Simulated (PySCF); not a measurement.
# A workflow on InNH6 (In(NH3)H3)

We compute a single-point energy (HF/def2-TZVPP), then a single-point energy (SVWN5/cc-pVTZ-PP) of InNH6 (In(NH3)H3). Input form: a Python script.

The calculation is run with PySCF 2.14.0.

## (1) Starting point

InNH6 has 8 atoms, charge 0, and is taken as a singlet. As SMILES, `[H][In]([H])([H])<-[NH3]`. Geometry: a GFN2-xTB relaxation, a rough one for these elements and not checked as a minimum.

Bond lengths: In1–N2 2.365 Å, N2–H3 1.017 Å, N2–H4 1.017 Å, N2–H5 1.018 Å, In1–H6 1.688 Å, In1–H7 1.688 Å, In1–H8 1.689 Å. Some angles: In1–N2–H3 110.9°, In1–N2–H4 110.9°, In1–N2–H5 110.6°, N2–In1–H6 96.9°, N2–In1–H7 97.2°, N2–In1–H8 96.9°, H3–N2–H4 108.2°, H3–N2–H5 108.1°, H4–N2–H5 108.1°, H6–In1–H7 118.5°.

## (2) The energy at HF/def2-TZVPP (density fitting with def2-universal-jkfit, core potential, max memory mb 1860) (run 4)

File geometry.xyz:

```xyz
8

In    -0.002430     0.004770    -1.240570
N      0.001030    -0.002420     1.124050
H     -0.948260     0.032420     1.488370
H      0.509990     0.799560     1.488490
H      0.445320    -0.846710     1.478600
H      1.673370    -0.017650    -1.445880
H     -0.820140     1.466400    -1.447400
H     -0.858890    -1.436370    -1.445640
```

File input.py:

```python
from pyscf import gto

mol = gto.Mole()
mol.atom = 'geometry.xyz'
mol.ecp = {'In': 'def2-svp'}
mol.basis = 'def2-tzvpp'
mol.charge = 0
mol.verbose = 3
mol.max_memory = 1860
mol.build()

myscf = mol.RHF()
myscf = myscf.density_fit(auxbasis='def2-universal-jkfit')
myscf.kernel()

e_tot = myscf.e_tot
print('Final energy', e_tot)
```

Command:

```
OMP_NUM_THREADS=1 python input.py
```

Log:

```text
converged SCF energy = -247.157088139153
Final energy -247.15708813915268
```

It took 1 s on 1 thread of AMD EPYC 9R45 (Zen 5), shared host; peak memory 0.21 GiB.

## (3) The energy at SVWN5/cc-pVTZ-PP (density fitting, core potential, max memory mb 1860) (run 6)

File calc.py:

```python
from pyscf import gto, dft
from pyscf import df

system = gto.M(
    atom='''
In    -0.002430     0.004770    -1.240570
N      0.001030    -0.002420     1.124050
H     -0.948260     0.032420     1.488370
H      0.509990     0.799560     1.488490
H      0.445320    -0.846710     1.478600
H      1.673370    -0.017650    -1.445880
H     -0.820140     1.466400    -1.447400
H     -0.858890    -1.436370    -1.445640
''',
    basis={'default': 'cc-pvtz-pp', 'N': 'cc-pvtz', 'H': 'cc-pvtz'},
    verbose=3,
    max_memory=1860,
    charge=0,
    ecp={'In': 'cc-pvtz-pp'},
)

calc0 = dft.RKS(system, xc='svwn')
calc0 = calc0.density_fit(auxbasis=df.aug_etb(system, beta=2.0))
calc0.kernel()

e_tot = calc0.e_tot
print('Final energy', e_tot)
calc0.analyze()
```

Command:

```
OMP_NUM_THREADS=1 python calc.py
```

Log:

```text
converged SCF energy = -247.678993187177
Final energy -247.67899318717735
**** MO energy ****
MO #1   energy= -13.9150216568572  occ= 2
MO #2   energy= -4.4252983339137   occ= 2
MO #3   energy= -2.87228322839987  occ= 2
MO #4   energy= -2.86525403265112  occ= 2
MO #5   energy= -2.86524278405705  occ= 2
MO #6   energy= -0.84354542805904  occ= 2
MO #7   energy= -0.649969115959347 occ= 2
MO #8   energy= -0.646506484292911 occ= 2
MO #9   energy= -0.646470717682139 occ= 2
MO #10  energy= -0.641802433938456 occ= 2
MO #11  energy= -0.641798167096971 occ= 2
MO #12  energy= -0.484568841278647 occ= 2
MO #13  energy= -0.484411954157602 occ= 2
MO #14  energy= -0.394636853274568 occ= 2
MO #15  energy= -0.294076864559885 occ= 2
MO #16  energy= -0.226670636037565 occ= 2
MO #17  energy= -0.226560888833285 occ= 2
MO #18  energy= -0.0496349879569191 occ= 0
MO #19  energy= 0.0153721874136536 occ= 0
MO #20  energy= 0.0294288138196267 occ= 0
MO #21  energy= 0.0312746976662782 occ= 0
MO #22  energy= 0.0313437319785255 occ= 0
MO #23  energy= 0.0717278584904633 occ= 0
MO #24  energy= 0.0719618149447785 occ= 0
MO #25  energy= 0.0986956915370964 occ= 0
MO #26  energy= 0.0987872650941682 occ= 0
MO #27  energy= 0.109365672780429  occ= 0
MO #28  energy= 0.131161727684779  occ= 0
MO #29  energy= 0.131167076288081  occ= 0
MO #30  energy= 0.134151535559106  occ= 0
MO #31  energy= 0.24584662958322   occ= 0
MO #32  energy= 0.24622561885962   occ= 0
MO #33  energy= 0.266426487448038  occ= 0
MO #34  energy= 0.32340432082793   occ= 0
MO #35  energy= 0.333952368135508  occ= 0
MO #36  energy= 0.334085640237864  occ= 0
MO #37  energy= 0.387607199284839  occ= 0
MO #38  energy= 0.388908479712766  occ= 0
MO #39  energy= 0.389441664853737  occ= 0
MO #40  energy= 0.44276398811802   occ= 0
MO #41  energy= 0.442898519772467  occ= 0
MO #42  energy= 0.457343071702827  occ= 0
MO #43  energy= 0.508014256087735  occ= 0
MO #44  energy= 0.519501976891325  occ= 0
MO #45  energy= 0.520455699203583  occ= 0
MO #46  energy= 0.520879310122507  occ= 0
MO #47  energy= 0.622687893156909  occ= 0
MO #48  energy= 0.623598198339193  occ= 0
MO #49  energy= 0.672333314727986  occ= 0
MO #50  energy= 0.709683014560428  occ= 0
MO #51  energy= 0.709979335623251  occ= 0
MO #52  energy= 0.749924673603829  occ= 0
MO #53  energy= 0.77395722467053   occ= 0
MO #54  energy= 0.774106862833161  occ= 0
MO #55  energy= 0.793907707462022  occ= 0
MO #56  energy= 0.820403839786277  occ= 0
MO #57  energy= 0.875553272656069  occ= 0
MO #58  energy= 0.875650798113547  occ= 0
MO #59  energy= 0.963760290194647  occ= 0
MO #60  energy= 0.964281401812194  occ= 0
MO #61  energy= 0.998097064076747  occ= 0
MO #62  energy= 1.02708249150493   occ= 0
MO #63  energy= 1.02881827840615   occ= 0
MO #64  energy= 1.04176726332379   occ= 0
MO #65  energy= 1.04194359092694   occ= 0
MO #66  energy= 1.05431535588422   occ= 0
MO #67  energy= 1.14458283335255   occ= 0
MO #68  energy= 1.16419739730996   occ= 0
MO #69  energy= 1.16425984755307   occ= 0
MO #70  energy= 1.20656587639775   occ= 0
MO #71  energy= 1.20722919075723   occ= 0
MO #72  energy= 1.2140302138104    occ= 0
MO #73  energy= 1.24940246708863   occ= 0
MO #74  energy= 1.31461479367613   occ= 0
MO #75  energy= 1.40456587800101   occ= 0
MO #76  energy= 1.43183536112034   occ= 0
MO #77  energy= 1.43229534443158   occ= 0
MO #78  energy= 1.46052162004741   occ= 0
MO #79  energy= 1.46121461706382   occ= 0
MO #80  energy= 1.52259158415678   occ= 0
MO #81  energy= 1.52328010683679   occ= 0
MO #82  energy= 1.70683345184806   occ= 0
MO #83  energy= 2.24038078070487   occ= 0
MO #84  energy= 2.24138229759163   occ= 0
MO #85  energy= 2.36628959527362   occ= 0
MO #86  energy= 2.6409858174461    occ= 0
MO #87  energy= 2.75137219081973   occ= 0
MO #88  energy= 2.75179780266469   occ= 0
MO #89  energy= 2.96392115415073   occ= 0
MO #90  energy= 3.05480445145513   occ= 0
MO #91  energy= 3.0550994927124    occ= 0
MO #92  energy= 3.05762104290953   occ= 0
MO #93  energy= 3.09952582375463   occ= 0
MO #94  energy= 3.09970987665566   occ= 0
MO #95  energy= 3.1330525518347    occ= 0
MO #96  energy= 3.13661035519216   occ= 0
MO #97  energy= 3.18423436747022   occ= 0
MO #98  energy= 3.18460908028244   occ= 0
MO #99  energy= 3.23483327032525   occ= 0
MO #100 energy= 3.23808009536456   occ= 0
MO #101 energy= 3.23821462775918   occ= 0
MO #102 energy= 3.27748654871447   occ= 0
MO #103 energy= 3.2989063834618    occ= 0
MO #104 energy= 3.29907201470645   occ= 0
MO #105 energy= 3.35068872653328   occ= 0
MO #106 energy= 3.35088333086345   occ= 0
MO #107 energy= 3.37603877520951   occ= 0
MO #108 energy= 3.37963897308455   occ= 0
MO #109 energy= 3.37987402073567   occ= 0
MO #110 energy= 3.43144693705446   occ= 0
MO #111 energy= 3.4316191776888    occ= 0
MO #112 energy= 3.47307677077361   occ= 0
MO #113 energy= 3.58784395853113   occ= 0
MO #114 energy= 3.58854866286365   occ= 0
MO #115 energy= 3.60207848104493   occ= 0
MO #116 energy= 3.65707503271042   occ= 0
MO #117 energy= 3.65777836871667   occ= 0
MO #118 energy= 3.77149337999412   occ= 0
MO #119 energy= 3.78775174246829   occ= 0
MO #120 energy= 3.78843928964521   occ= 0
MO #121 energy= 3.85745856941267   occ= 0
MO #122 energy= 3.87580056368099   occ= 0
MO #123 energy= 3.87944754188264   occ= 0
MO #124 energy= 3.87988762532328   occ= 0
MO #125 energy= 3.92725084365343   occ= 0
MO #126 energy= 3.92741663009014   occ= 0
MO #127 energy= 4.03199896858655   occ= 0
MO #128 energy= 4.03222783745788   occ= 0
MO #129 energy= 4.048057313284     occ= 0
MO #130 energy= 4.12905100698254   occ= 0
MO #131 energy= 4.13818273564186   occ= 0
MO #132 energy= 4.13913576518439   occ= 0
MO #133 energy= 4.17313873712695   occ= 0
MO #134 energy= 4.24046061392876   occ= 0
MO #135 energy= 4.36781071976719   occ= 0
MO #136 energy= 4.36818928263823   occ= 0
MO #137 energy= 4.45785726435365   occ= 0
MO #138 energy= 4.69470786103349   occ= 0
MO #139 energy= 4.6949775302291    occ= 0
MO #140 energy= 5.0686849223941    occ= 0
MO #141 energy= 5.20724040402891   occ= 0
MO #142 energy= 5.2073734648514    occ= 0
MO #143 energy= 5.36169605860126   occ= 0
MO #144 energy= 5.57625053161089   occ= 0
MO #145 energy= 5.5770935705169    occ= 0
MO #146 energy= 5.7408163691112    occ= 0
MO #147 energy= 5.78671240656525   occ= 0
MO #148 energy= 5.78804184271794   occ= 0
MO #149 energy= 5.81830617459152   occ= 0
MO #150 energy= 6.67185019729659   occ= 0
MO #151 energy= 6.67263585634518   occ= 0
MO #152 energy= 13.3535639060622   occ= 0
MO #153 energy= 58.3975435250442   occ= 0
 ** Mulliken atomic charges  **
charge of    0In =      0.57280
charge of    1N =     -0.54678
charge of    2H =      0.25828
charge of    3H =      0.25828
charge of    4H =      0.25837
charge of    5H =     -0.26703
charge of    6H =     -0.26714
charge of    7H =     -0.26679
Dipole moment(X, Y, Z, Debye):  0.00533, -0.01129,  4.89207
```

Wall time 15 s (1 thread of AMD EPYC 9R45 (Zen 5), shared host); peak memory 0.28 GiB.

## (4) Summary of results

| quantity | value |
| --- | --- |
| run 4, HF/def2-TZVPP: total energy | -247.15709 Eh |
| run 4, HF/def2-TZVPP: dipole moment | 4.85 D |
| run 4, HF/def2-TZVPP: HOMO energy | -10.22 eV |
| run 4, HF/def2-TZVPP: LUMO energy | 1.62 eV |
| run 4, HF/def2-TZVPP: HOMO–LUMO gap | 11.84 eV |
| run 6, SVWN5/cc-pVTZ-PP: total energy | -247.67899 Eh |
| run 6, SVWN5/cc-pVTZ-PP: dipole moment | 4.89 D |
| run 6, SVWN5/cc-pVTZ-PP: HOMO energy | -6.17 eV |
| run 6, SVWN5/cc-pVTZ-PP: LUMO energy | -1.35 eV |
| run 6, SVWN5/cc-pVTZ-PP: HOMO–LUMO gap | 4.81 eV |

In words: Mulliken charges (run 4, HF/def2-TZVPP) run from -0.45 on N2 to +0.59 on In1. 
